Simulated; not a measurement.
# YMg2AgC6N6: one candidate of a structure search, part 2 of 3

Aim: relax a trial structure of YMg2AgC6N6 and see where it ends.

DFT PBE, scalar-relativistic, plane waves, PAW. The steps go on from the part before.

## Step 4: A loose first relaxation

File input.yaml:

```yaml
crystal:
  lattice:
    - [0.0, 5.396, 5.396]
    - [5.396, 0.0, 5.396]
    - [5.396, 5.396, 0.0]
  atoms:
    - { symbol: "Y", position: [0.0, 0.0, 0.0] }
    - { symbol: Mg, position: [0.25, 0.25, 0.25] }
    - { symbol: Mg, position: [0.75, 0.75, 0.75] }
    - { symbol: Ag, position: [0.5, 0.5, 0.5], spin: 1.0 }
    - { symbol: C, position: [0.80485545, 0.19514455, 0.19514455] }
    - { symbol: C, position: [0.19514455, 0.80485545, 0.19514455] }
    - { symbol: C, position: [0.19514455, 0.19514455, 0.80485545] }
    - { symbol: C, position: [0.19514455, 0.80485545, 0.80485545] }
    - { symbol: C, position: [0.80485545, 0.19514455, 0.80485545] }
    - { symbol: C, position: [0.80485545, 0.80485545, 0.19514455] }
    - { symbol: "N", position: [0.69644181, 0.30355819, 0.30355819] }
    - { symbol: "N", position: [0.30355819, 0.69644181, 0.30355819] }
    - { symbol: "N", position: [0.30355819, 0.30355819, 0.69644181] }
    - { symbol: "N", position: [0.30355819, 0.69644181, 0.69644181] }
    - { symbol: "N", position: [0.69644181, 0.30355819, 0.69644181] }
    - { symbol: "N", position: [0.69644181, 0.69644181, 0.30355819] }
basis:
  ecutwfc: 420
kpoints:
  mp_grid: { grid: [4, 4, 4] }
hamiltonian:
  xc: pbe
scf:
  occupations: { method: gaussian, width: 0.1 }
  lower_state_search: "off"
output:
  forces: true
  stress: true
  eigenvalues: true
  populations: true
magnetization:
  spin_polarized: true
relax:
  adjacent_minimum: "off"
  f_tol: 0.04
  max_steps: 70
  cell: { stress_tol: 0.4 }
```

Run with:

```sh
> dft run input.yaml --threads 1 --pin off --max-ram 2560MiB --backend cpu --events-out ev --progress --plain --runs-dir out
```

Standard output:

```text
Warning: RAYON_NUM_THREADS=1 ignored (pool sized by the plan → 1); use --threads N
Engine: dft, x86_64-unknown-linux-gnu
Pseudopotentials: kind: paw
Pseudopotential: Y, paw, valence charge 11, recommended cutoff 420 eV (normal), Y.paw
Pseudopotential: Mg, paw, valence charge 10, recommended cutoff 420 eV (normal), Mg.paw
Pseudopotential: Ag, paw, valence charge 19, recommended cutoff 420 eV (normal), Ag.paw
Pseudopotential: C, paw, valence charge 4, recommended cutoff 420 eV (normal), C.paw
Pseudopotential: N, paw, valence charge 5, recommended cutoff 420 eV (normal), N.paw
Functional definition: PBE
  parameter kappa = 0.804
  parameter beta = 0.06672455060314922
  exchange = pbe_x(kappa = kappa, mu = beta*pi^2/3)
  correlation = pbe_c(beta = beta)
Crystal: 16 atoms, lattice volume = 314.229 Å³
Basis set: ecut = 420 eV, 6183 PW (Γ), exchange–correlation on 108×108×108 points (8 copies of the dense FFT grid, shifted against one another)
Bands: 69, of which v1, the nominal top of the filled ones, is band 52 counted from 1 (51 counted from 0)
Symmetry: 48 space group operations
Space group: Fm-3m (ITA 225), of the structure as read, at distance tolerance 6.8e-5 Å
Magnetic group: BNS 225.116 (UNI 1618), of the structure as read, at distance tolerance 6.8e-5 Å
k-points: 8 of 64
Non-local potential: Y, projectors of the file, l = 0: 3, l = 1: 2, l = 2: 2, l = 3: 1
Non-local potential: Mg, projectors of the file, l = 0: 3, l = 1: 2, l = 2: 1
Non-local potential: Ag, projectors of the file, l = 0: 3, l = 1: 2, l = 2: 2, l = 3: 1
Non-local potential: C, projectors of the file, l = 0: 2, l = 1: 2, l = 2: 1
Non-local potential: N, projectors of the file, l = 0: 2, l = 1: 2, l = 2: 1
PAW form: soft (Blöchl's): semilocal exchange-correlation on the pseudo side does not see the compensation charge
PAW one-centre angular grid: Y, 590 points (default); XC on 64 Gauss nodes
PAW one-centre angular grid: Mg, 110 points (default); XC on 64 Gauss nodes
PAW one-centre angular grid: Ag, 590 points (default); XC on 64 Gauss nodes
PAW one-centre angular grid: C, 110 points (default); XC on 64 Gauss nodes
PAW one-centre angular grid: N, 110 points (default); XC on 64 Gauss nodes
Initial density: superposition of atomic densities (chi_scale 0.1, normalization cell, long waves kept (reshape's long-wave potential 0.11 eV rms))
Starting moments: Σ|m| = 1 μB on 1 of 16 sites
Initial wavefunctions: pseudopotential atomic-orbital guess
Functional: x = pbe(κ = 0.804, μ = 0.2195149727645171), c = pbe(β = 0.06672455060314922)
SCF iter   1: F=—  HF=-19104.706836 eV  |F-HF|=—  |Δ(HF+E_count)|=         —  Δρ=8.61e-2 (↑8.61e-2 ↓6.95e-2)  dr2=2.29e2  dr2_m=6.16e-1  M=0.001 μB ∫|m|=0.260 μB  β_m=0.30  ethr=3.10e-3  ⟨swp⟩=6.1  Hψ=4570  notcnv=0  defer=3
preconditioner: auto → Resta (q_TF=auto, 2.269 Å⁻¹)  ε∞=4.8  [insulator: Δε(μ)=0.297 eV  Ē_g=8.276 eV  σ=0.100 eV  W_gap=0.95  n_scr=58 (ndim 8)  ℏωp=16.2 eV  f_vac=0.042  D(μ)=0.09/eV (n_scr^D=0)  ε∞_Penn≈4.8]
spin=Collinear: Resta preconditioning applied to the charge; magnetization (m = ρ↑ − ρ↓) channel mixes plain (no charge-response kernel on spin).
SCF iter   2: F=—  HF=-19088.799854 eV  |F-HF|=—  |Δ(HF+E_count)|=    1.59e1  Δρ=5.44e-2 (↑3.83e-2 ↓5.44e-2)  dr2=2.51e1  dr2_m=4.15e-1  M=0.001 μB ∫|m|=0.051 μB  β_m=0.30  ethr=3.10e-3  ⟨swp⟩=3.2  Hψ=2702  notcnv=0  defer=190
preconditioner: auto → Kerker (q_TF=auto, 2.269 Å⁻¹)  [metal: Δε(μ)=0.021 eV  Ē_g=8.821 eV  σ=0.100 eV  W_gap=0.12  n_scr=58 (ndim 8)  ℏωp=16.2 eV  f_vac=0.043  D(μ)=14.84/eV (n_scr^D=136)]
spin=Collinear: Kerker preconditioning applied to the charge; magnetization (m = ρ↑ − ρ↓) channel mixes plain (no charge-response kernel on spin).
SCF iter   3: F=—  HF=-19084.361112 eV  |F-HF|=—  |Δ(HF+E_count)|=    4.44e0  Δρ=3.56e-2 (↑2.58e-2 ↓3.56e-2)  dr2=1.21e1  dr2_m=2.03e-1  M=0.001 μB ∫|m|=0.045 μB  β_m=0.30  ethr=3.10e-3  ⟨swp⟩=2.6  Hψ=2262  notcnv=0  defer=156
SCF iter   4: F=—  HF=-19085.630213 eV  |F-HF|=—  |Δ(HF+E_count)|=    1.27e0  Δρ=6.85e-2 (↑6.85e-2 ↓5.87e-2)  dr2=8.71e1  dr2_m=7.77e-2  M=0.102 μB ∫|m|=0.144 μB  β_m=0.30  ethr=3.10e-3  ⟨swp⟩=3.0  Hψ=2462  notcnv=0  defer=140
SCF iter   5: F=—  HF=-19081.119000 eV  |F-HF|=—  |Δ(HF+E_count)|=    4.51e0  Δρ=8.86e-3 (↑8.21e-3 ↓8.86e-3)  dr2=1.68e0  dr2_m=2.10e-2  M=0.213 μB ∫|m|=0.239 μB  β_m=0.30  ethr=3.10e-3  ⟨swp⟩=2.2  Hψ=2249  notcnv=0  defer=133
SCF iter   6: F=—  HF=-19081.167582 eV  |F-HF|=—  |Δ(HF+E_count)|=   4.86e-2  Δρ=1.41e-2 (↑7.62e-3 ↓1.41e-2)  dr2=3.62e0  dr2_m=3.89e-2  M=0.014 μB ∫|m|=0.044 μB  β_m=0.30  ethr=1.62e-3  ⟨swp⟩=2.0  Hψ=1430  notcnv=0  defer=147
SCF iter   7: F=—  HF=-19081.107369 eV  |F-HF|=—  |Δ(HF+E_count)|=   6.02e-2  Δρ=9.41e-3 (↑7.25e-3 ↓9.41e-3)  dr2=1.64e0  dr2_m=5.69e-3  M=0.183 μB ∫|m|=0.202 μB  β_m=0.30  ethr=1.62e-3  ⟨swp⟩=2.1  Hψ=1041  notcnv=0  defer=147
SCF iter   8: F=—  HF=-19081.088831 eV  |F-HF|=—  |Δ(HF+E_count)|=   1.85e-2  Δρ=9.66e-3 (↑7.82e-3 ↓9.66e-3)  dr2=1.96e0  dr2_m=3.78e-3  M=0.151 μB ∫|m|=0.178 μB  β_m=0.30  ethr=1.58e-3  ⟨swp⟩=1.0  Hψ=1137  notcnv=0  defer=150
SCF iter   9: F=—  HF=-19081.166075 eV  |F-HF|=—  |Δ(HF+E_count)|=   7.72e-2  Δρ=1.80e-2 (↑8.80e-3 ↓1.80e-2)  dr2=5.35e0  dr2_m=7.22e-2  M=0.632 μB ∫|m|=0.637 μB  β_m=1.00  ethr=1.58e-3  ⟨swp⟩=2.0  Hψ=1088  notcnv=0  defer=150
SCF iter  10: F=—  HF=-19081.074915 eV  |F-HF|=—  |Δ(HF+E_count)|=   9.12e-2  Δρ=1.67e-2 (↑3.71e-3 ↓1.67e-2)  dr2=2.37e0  dr2_m=2.08e-1  M=1.422 μB ∫|m|=1.440 μB  β_m=1.00  ethr=1.58e-3  ⟨swp⟩=1.1  Hψ=1286  notcnv=0  defer=146
SCF iter  11: F=—  HF=-19081.104851 eV  |F-HF|=—  |Δ(HF+E_count)|=   2.99e-2  Δρ=1.54e-2 (↑6.56e-3 ↓1.54e-2)  dr2=3.66e0  dr2_m=6.88e-2  M=1.835 μB ∫|m|=1.896 μB  β_m=1.00  ethr=1.58e-3  ⟨swp⟩=1.0  Hψ=958  notcnv=0  defer=146
SCF iter  12: F=—  HF=-19081.207151 eV  |F-HF|=—  |Δ(HF+E_count)|=   1.02e-1  Δρ=3.30e-2 (↑7.00e-3 ↓3.30e-2)  dr2=4.58e0  dr2_m=1.09e0  M=0.187 μB ∫|m|=0.430 μB  β_m=0.30  ethr=1.58e-3  ⟨swp⟩=2.7  Hψ=1319  notcnv=0  defer=149
SCF iter  13: F=—  HF=-19081.927939 eV  |F-HF|=—  |Δ(HF+E_count)|=   7.21e-1  Δρ=2.86e-2 (↑3.39e-3 ↓2.86e-2)  dr2=5.98e0  dr2_m=5.39e-1  M=0.302 μB ∫|m|=0.489 μB  β_m=0.30  ethr=1.58e-3  ⟨swp⟩=2.8  Hψ=1373  notcnv=0  defer=154
SCF iter  14: F=—  HF=-19081.655468 eV  |F-HF|=—  |Δ(HF+E_count)|=   2.72e-1  Δρ=2.28e-2 (↑4.06e-3 ↓2.28e-2)  dr2=4.78e0  dr2_m=2.68e-1  M=0.508 μB ∫|m|=0.643 μB  β_m=0.30  ethr=1.58e-3  ⟨swp⟩=1.0  Hψ=971  notcnv=0  defer=154
SCF iter  15: F=—  HF=-19081.051100 eV  |F-HF|=—  |Δ(HF+E_count)|=   6.04e-1  Δρ=1.26e-2 (↑2.86e-3 ↓1.26e-2)  dr2=1.72e0  dr2_m=7.17e-2  M=1.055 μB ∫|m|=1.117 μB  β_m=0.30  ethr=1.58e-3  ⟨swp⟩=2.2  Hψ=1342  notcnv=0  defer=156
Mixer restart at iter 15: flushing history
spin-set hold released at iteration 15 (site moments contracting): the magnetisation degrees of freedom join the quasi-Newton model from the next iteration; the mixer history was flushed
SCF iter  16: F=—  HF=-19081.148845 eV  |F-HF|=—  |Δ(HF+E_count)|=   9.77e-2  Δρ=2.43e-2 (↑3.45e-3 ↓2.43e-2)  dr2=4.02e0  dr2_m=3.72e-1  M=1.798 μB ∫|m|=1.835 μB  β_m=0.20  ethr=1.58e-3  ⟨swp⟩=2.0  Hψ=1117  notcnv=0  defer=153  recentre
SCF iter  17: F=—  HF=-19081.024000 eV  |F-HF|=—  |Δ(HF+E_count)|=   1.25e-1  Δρ=3.02e-3 (↑2.85e-3 ↓3.02e-3)  dr2=2.88e-2  dr2_m=2.15e-2  M=1.816 μB ∫|m|=1.850 μB  β_m=0.58  ethr=1.58e-3  ⟨swp⟩=1.1  Hψ=1263  notcnv=0  defer=152
SCF iter  18: F=—  HF=-19081.094669 eV  |F-HF|=—  |Δ(HF+E_count)|=   7.07e-2  Δρ=3.71e-3 (↑1.89e-3 ↓3.71e-3)  dr2=1.43e-1  dr2_m=1.30e-2  M=1.999 μB ∫|m|=2.037 μB  β_m=0.60  ethr=2.77e-5  ⟨swp⟩=2.0  Hψ=1651  notcnv=0  defer=152
SCF iter  19: F=—  HF=-19081.140513 eV  |F-HF|=—  |Δ(HF+E_count)|=   4.58e-2  Δρ=5.62e-3 (↑8.13e-4 ↓5.62e-3)  dr2=3.15e-1  dr2_m=1.75e-2  M=2.000 μB ∫|m|=2.050 μB  β_m=0.66  ethr=2.77e-5  ⟨swp⟩=2.2  Hψ=1435  notcnv=0  defer=152
SCF iter  20: F=—  HF=-19081.131237 eV  |F-HF|=—  |Δ(HF+E_count)|=   9.28e-3  Δρ=4.33e-3 (↑8.73e-4 ↓4.33e-3)  dr2=1.78e-1  dr2_m=1.13e-2  M=2.000 μB ∫|m|=2.057 μB  β_m=0.52  ethr=2.77e-5  ⟨swp⟩=2.1  Hψ=1475  notcnv=0  defer=148
SCF iter  21: F=—  HF=-19081.109891 eV  |F-HF|=—  |Δ(HF+E_count)|=   2.13e-2  Δρ=1.28e-3 (↑1.27e-3 ↓1.28e-3)  dr2=1.20e-2  dr2_m=3.95e-3  M=2.000 μB ∫|m|=2.063 μB  β_m=0.62  ethr=2.77e-5  ⟨swp⟩=2.1  Hψ=1377  notcnv=0  defer=148
SCF iter  22: F=—  HF=-19081.124247 eV  |F-HF|=—  |Δ(HF+E_count)|=   1.44e-2  Δρ=1.68e-3 (↑7.39e-4 ↓1.68e-3)  dr2=2.28e-2  dr2_m=2.27e-3  M=2.000 μB ∫|m|=2.064 μB  β_m=0.81  ethr=1.15e-5  ⟨swp⟩=2.0  Hψ=1296  notcnv=0  defer=148
SCF iter  23: F=—  HF=-19081.128034 eV  |F-HF|=—  |Δ(HF+E_count)|=   3.79e-3  Δρ=8.50e-4 (↑3.03e-4 ↓8.50e-4)  dr2=6.29e-3  dr2_m=4.76e-4  M=2.000 μB ∫|m|=2.061 μB  β_m=0.91  ethr=1.15e-5  ⟨swp⟩=2.0  Hψ=1196  notcnv=0  defer=147
SCF iter  24: F=—  HF=-19081.128595 eV  |F-HF|=—  |Δ(HF+E_count)|=   5.61e-4  Δρ=1.98e-4 (↑4.84e-5 ↓1.98e-4)  dr2=3.67e-4  dr2_m=2.12e-5  M=2.000 μB ∫|m|=2.059 μB  β_m=0.87  ethr=6.04e-6  ⟨swp⟩=2.0  Hψ=1063  notcnv=0  defer=147
SCF iter  25: F=—  HF=-19081.128600 eV  |F-HF|=—  |Δ(HF+E_count)|=   4.81e-6  Δρ=3.30e-5 (↑2.22e-5 ↓3.30e-5)  dr2=4.64e-6  dr2_m=1.82e-6  M=2.000 μB ∫|m|=2.059 μB  β_m=0.94  ethr=3.52e-7  ⟨swp⟩=1.4  Hψ=962  notcnv=0  defer=147
SCF iter  26: F=—  HF=-19081.128493 eV  |F-HF|=—  |Δ(HF+E_count)|=   1.06e-4  Δρ=1.04e-5 (↑5.08e-6 ↓1.04e-5)  dr2=8.97e-7  dr2_m=7.70e-8  M=2.000 μB ∫|m|=2.059 μB  β_m=0.97  ethr=4.46e-9  ⟨swp⟩=2.2  Hψ=1491  notcnv=0  defer=147
SCF iter  27: F=—  HF=-19081.128494 eV  |F-HF|=—  |Δ(HF+E_count)|=   6.62e-7  Δρ=1.05e-5 (↑2.70e-6 ↓1.05e-5)  dr2=9.12e-7  dr2_m=7.51e-8  M=2.000 μB ∫|m|=2.059 μB  β_m=0.83  ethr=8.62e-10  ⟨swp⟩=2.0  Hψ=1329  notcnv=0  defer=147
iter 28 did not close the SCF: its close was put off for a magnetic moment that had not settled (scf_convergence_deferred on its scf_iter line)
SCF iter  28: F=-19081.128494 eV  HF=-19081.128494 eV  |F-HF|=5.18e-9  |Δ(HF+E_count)|=   9.91e-8  Δρ=2.95e-6 (↑1.50e-6 ↓2.95e-6)  dr2=8.69e-8  dr2_m=4.14e-9  M=2.000 μB ∫|m|=2.059 μB  β_m=0.79  ethr=9.62e-11  ⟨swp⟩=11.7  Hψ=5931  notcnv=0
iter 29 did not close the SCF: its close was put off for a magnetic moment that had not settled (scf_convergence_deferred on its scf_iter line)
SCF iter  29: F=-19081.128494 eV  HF=-19081.128494 eV  |F-HF|=1.63e-8  |Δ(HF+E_count)|=   3.82e-8  Δρ=1.41e-6 (↑1.00e-6 ↓1.41e-6)  dr2=1.71e-8  dr2_m=2.00e-9  M=2.000 μB ∫|m|=2.059 μB  β_m=0.69  ethr=8.35e-11  ⟨swp⟩=2.0  Hψ=2885  notcnv=0
SCF iter  30: F=-19081.128494 eV  HF=-19081.128494 eV  |F-HF|=8.63e-9  |Δ(HF+E_count)|=   1.53e-8  Δρ=5.41e-7 (↑5.41e-7 ↓4.47e-7)  dr2=4.22e-9  dr2_m=2.45e-10  M=2.000 μB ∫|m|=2.059 μB  ethr=1.64e-11  ⟨swp⟩=2.1  Hψ=2753  notcnv=0
SCF 1 converged in 30 iterations: F = -19081.128494 eV  dr2 = 4.22e-9
relax step   1: F+E_penalty+E_count = -19081.12849397 eV  Δ(F+E_penalty+E_count) = +0.000e0 eV  max|allowed force component| = 5.331e0 eV/Å  Δτ_max = 0.0000 Å  P = +17.931 GPa  Ω = 314.229 Å³  (30 SCF iters, dr2 threshold 1.00e-7 eV, accepted)
[... from here on, the SCF cycles and remarks between the steps are left out, and one step in 2 is shown ...]
relax step   2: F+E_penalty+E_count = -19086.20321136 eV  Δ(F+E_penalty+E_count) = -5.075e0 eV  max|allowed force component| = 4.834e-1 eV/Å  Δτ_max = 0.1213 Å  P = +7.245 GPa  Ω = 362.426 Å³  energy of the carried Pulay correction = -7.963e-2 eV  (15 SCF iters, dr2 threshold 1.60e-6 eV, accepted)
relax step   4: F+E_penalty+E_count = -19087.15382871 eV  Δ(F+E_penalty+E_count) = -5.853e-2 eV  max|allowed force component| = 6.803e-2 eV/Å  Δτ_max = 0.0080 Å  P = +0.261 GPa  Ω = 412.949 Å³  energy of the carried Pulay correction = -1.519e-1 eV  (13 SCF iters, dr2 threshold 1.60e-6 eV, accepted)
relax step   6: F+E_penalty+E_count = -19087.72837582 eV  Δ(F+E_penalty+E_count) = -5.758e-1 eV  max|allowed force component| = 4.889e-2 eV/Å  Δτ_max = 0.0000 Å  P = +1.542 GPa  Ω = 414.990 Å³  stress off target by 1.54e0 GPa  SCF on the basis re-selected at this cell (its energy is not comparable with the rows above)  (14 SCF iters)
relax step   8: F+E_penalty+E_count = -19087.79964790 eV  Δ(F+E_penalty+E_count) = +7.427e-3 eV  max|allowed force component| = 2.955e-1 eV/Å  Δτ_max = 0.0168 Å  P = -0.225 GPa  Ω = 441.764 Å³  energy of the carried Pulay correction = -4.548e-2 eV  (14 SCF iters, dr2 threshold 6.15e-7 eV, accepted)
relax step  10: F+E_penalty+E_count = -19087.84927736 eV  Δ(F+E_penalty+E_count) = -4.542e-2 eV  max|allowed force component| = 8.067e-3 eV/Å  Δτ_max = 0.0000 Å  P = +0.008 GPa  Ω = 440.946 Å³  stress off target by 7.63e-3 GPa  SCF on the basis re-selected at this cell (its energy is not comparable with the rows above)  (10 SCF iters)
[... 1 line left out ...]
SCF converged after 10 iterations
Magnetization: 1.9999 μB (53.0000 up, 51.0000 down)
Absolute magnetization: 2.0297 μB (∫|ρ↑−ρ↓|, with the PAW one-centre terms)
Spin contamination: 0.0016 ħ² per cell (⟨S²⟩ above its minimum at these occupations)
Per-site moments (μB) at R_I (Å): [(0.001332350240411117, 1.02418581844285), (0.6245138123248696, 1.7759919295307358), (0.6245138123248692, 1.7759919295307358), (0.2661474438057893, 0.9851017195460599), (0.0028979431337681004, 0.4826806992843704), (0.0028979431337680687, 0.4826806992843704), (0.0028979431337681134, 0.4826806992843706), (0.002897943133768072, 0.48268069928436946), (0.0028979431337680674, 0.48268069928436946), (0.002897943133768052, 0.48268069928436946), (0.014426521838111767, 0.4826806992843704), (0.014426521838111746, 0.4826806992843704), (0.014426521838111755, 0.4826806992843706), (0.014426521838111698, 0.48268069928436946), (0.014426521838111687, 0.48268069928436946), (0.014426521838111668, 0.48268069928436946)]
Free energy (F): -19087.849277 eV
Harris-Foulkes:  -19087.849277 eV  (|F-HF|=8.04e-10)
Internal energy: -19087.783544 eV  (E = F + TS)
E sigma→0 (E₀):  -19087.816411 eV
Entropy (-TS):   -0.065733 eV (-4.108 meV/atom)
Fermi energy:    0.427444 eV
--- Per-component energies (eV) ---
  E_band       = -1907.171479
  E_kinetic    = 2249.319576
  E_local      = -13617.217745  (includes V_loc(G=0)·N_el)
  E_nonlocal   = 783.257792
  E_hartree    = 5323.036917
  E_xc         = -1036.989972
  E_vxc        = -1284.365616  (∫ρ·V_xc dr)
  E_paw        = -8675.545191  (= ΣΔE_a)
  E_vpaw       = -684.243351  (= ΣTr[D̂ρ^β])
  E_aug_tail   = 0.000942  (compensation charges beyond the density's cutoff)
  E_ewald      = -4113.645863
  E_smearing   = -0.065733  (= −TS)
  E_closure    = 0.000000  (closes the sum)
  Σ components = -19087.849277   (vs F -19087.849277, Δ=0.00e0)
--- Forces (eV/Å), atoms counted from 1 ---
  atom   1  Y     -0.00000000    -0.00000000     0.00000000
  atom   2  Mg     0.00000000     0.00000000     0.00000000
  atom   3  Mg    -0.00000000    -0.00000000    -0.00000000
  atom   4  Ag     0.00000000    -0.00000000     0.00000000
  atom   5  C      0.00806732    -0.00000000    -0.00000000
  atom   6  C     -0.00000000     0.00806732     0.00000000
  atom   7  C     -0.00000000    -0.00000000     0.00806732
  atom   8  C     -0.00806732     0.00000000     0.00000000
  atom   9  C      0.00000000    -0.00806732     0.00000000
  atom  10  C      0.00000000     0.00000000    -0.00806732
  atom  11  N     -0.00507977     0.00000000    -0.00000000
  atom  12  N      0.00000000    -0.00507977     0.00000000
  atom  13  N     -0.00000000     0.00000000    -0.00507977
  atom  14  N      0.00507977    -0.00000000    -0.00000000
  atom  15  N     -0.00000000     0.00507977    -0.00000000
  atom  16  N     -0.00000000    -0.00000000     0.00507977
  max |Σ_I F_I| component: 6.07e-18 eV/Å
--- Stress (GPa, compression-positive) ---
        0.007630      -0.000000      -0.000000
       -0.000000       0.007630      -0.000000
       -0.000000      -0.000000       0.007630
  P = ⅓ Tr σ = 0.0076 GPa (0.076 kbar)
--- Band table (eV; the first three rows and the last of 16) ---
[... 4 lines left out ...]
--- Relaxed structure (8 steps of the walk, 8 accepted, 2 SCFs on fresh bases) ---
  F+E_penalty+E_count = -19087.84927736 eV   max|allowed force component| = 8.067e-3 eV/Å   (the final SCF, on the basis selected at the relaxed cell)
  cell:  # Å, volume = 440.9462 Å³
    - [4.904321287440408e-34, 6.041135120662499, 6.041135120662499]
    - [6.041135120662499, 4.649501274238824e-34, 6.041135120662499]
    - [6.041135120662499, 6.041135120662499, 1.7069496310200225e-33]
  atoms:
    - { symbol: Y, position: [-5.330844864484038e-19, -7.220814598535919e-20, 2.7564674858757248e-19] }
    - { symbol: Mg, position: [0.25, 0.25, 0.25] }
    - { symbol: Mg, position: [0.75, 0.75, 0.75] }
    - { symbol: Ag, position: [0.5, 0.5, 0.5] }
    - { symbol: C, position: [0.7945026338771641, 0.20549736612283587, 0.20549736612283587] }
    - { symbol: C, position: [0.20549736612283587, 0.7945026338771641, 0.20549736612283587] }
    - { symbol: C, position: [0.20549736612283584, 0.20549736612283584, 0.7945026338771641] }
    - { symbol: C, position: [0.20549736612283598, 0.794502633877164, 0.7945026338771641] }
    - { symbol: C, position: [0.794502633877164, 0.20549736612283598, 0.7945026338771641] }
    - { symbol: C, position: [0.794502633877164, 0.794502633877164, 0.20549736612283598] }
    - { symbol: N, position: [0.6976553522656375, 0.30234464773436254, 0.30234464773436254] }
    - { symbol: N, position: [0.30234464773436254, 0.6976553522656375, 0.30234464773436254] }
    - { symbol: N, position: [0.30234464773436254, 0.30234464773436254, 0.6976553522656375] }
    - { symbol: N, position: [0.30234464773436254, 0.6976553522656375, 0.6976553522656375] }
    - { symbol: N, position: [0.6976553522656375, 0.30234464773436254, 0.6976553522656375] }
    - { symbol: N, position: [0.6976553522656375, 0.6976553522656375, 0.30234464773436254] }
--- Löwdin populations: 16 sites ---
  site symbol       q [e]    m [muB]
     0      Y      9.9842     0.0016
     1     Mg      9.2162     0.7560
     2     Mg      9.2162     0.7560
     3     Ag     18.1178     0.2577
     4      C      4.1995     0.0010
     5      C      4.1995     0.0010
     6      C      4.1995     0.0010
     7      C      4.1995     0.0010
     8      C      4.1995     0.0010
     9      C      4.1995     0.0010
    10      N      5.2519     0.0334
    11      N      5.2519     0.0334
    12      N      5.2519     0.0334
    13      N      5.2519     0.0334
    14      N      5.2519     0.0334
    15      N      5.2519     0.0334
  spilling = 0.007278 (of n_electrons = 104.000000)
```

Wall time 6.1 min (1 thread of Intel Xeon Platinum 8488C (Sapphire Rapids), shared host); peak memory 1.1 GiB.

Relaxation path:

| step | E - E(step 1) (eV/cell) | largest force component (eV/Å) | pressure (GPa) | volume (Å³) |
| --- | --- | --- | --- | --- |
| 1 | 0.0000 | 5.3312 | 17.93 | 314.23 |
| 2 | -5.0747 | 0.4834 | 7.25 | 362.43 |
| 3 | -5.9668 | 0.3274 | 1.45 | 399.87 |
| 4 | -6.0253 | 0.0680 | 0.26 | 412.95 |
| 5 | -6.0241 | 0.0179 | -0.01 | 414.99 |
| 6 | -6.5999 | 0.0489 | 1.54 | 414.99 |
| 7 | -6.6786 | 0.0683 | 0.50 | 431.49 |
| 8 | -6.6712 | 0.2955 | -0.22 | 441.76 |
| 9 | -6.6754 | 0.0047 | 0.00 | 440.95 |
| 10 | -6.7208 | 0.0081 | 0.01 | 440.95 |

Step 1 is the start. Steps 6, 10 each repeat the geometry before them on a plane-wave basis chosen anew, so the energy can jump there without any move. The walk judges its steps with a correction for the finite basis (Pulay term) that this column leaves out, so accepted steps can climb here and lower ones be refused.

|  | before | after | change |
| --- | --- | --- | --- |
| a (Å) | 7.631 | 8.543 | +12.0 % |
| b (Å) | 7.631 | 8.543 | +12.0 % |
| c (Å) | 7.631 | 8.543 | +12.0 % |
| volume (Å³/atom) | 19.64 | 27.56 | +40.3 % |
| shortest distance (Å) | 1.170 | 1.170 | 0.0 % |
| space group (0.01 Å) | Fm-3m | Fm-3m | same |

The run keeps the 48 symmetry operations of the start, so it could not have lowered the symmetry.

Per atom:

```
atom  moment in the atom's sphere (μB)  Löwdin electrons
  Y1                              0.00              9.98
 Mg2                              0.62              9.22
 Mg3                              0.62              9.22
 Ag4                              0.27             18.12
  C5                              0.00              4.20
  C6                              0.00              4.20
  C7                              0.00              4.20
  C8                              0.00              4.20
  C9                              0.00              4.20
 C10                              0.00              4.20
 N11                              0.01              5.25
 N12                              0.01              5.25
 N13                              0.01              5.25
 N14                              0.01              5.25
 N15                              0.01              5.25
 N16                              0.01              5.25
```

The Löwdin counts miss 0.76 of the 104 electrons, which the atomic orbitals do not span, so they are no charges.

(Continued in part 3 of 3.)
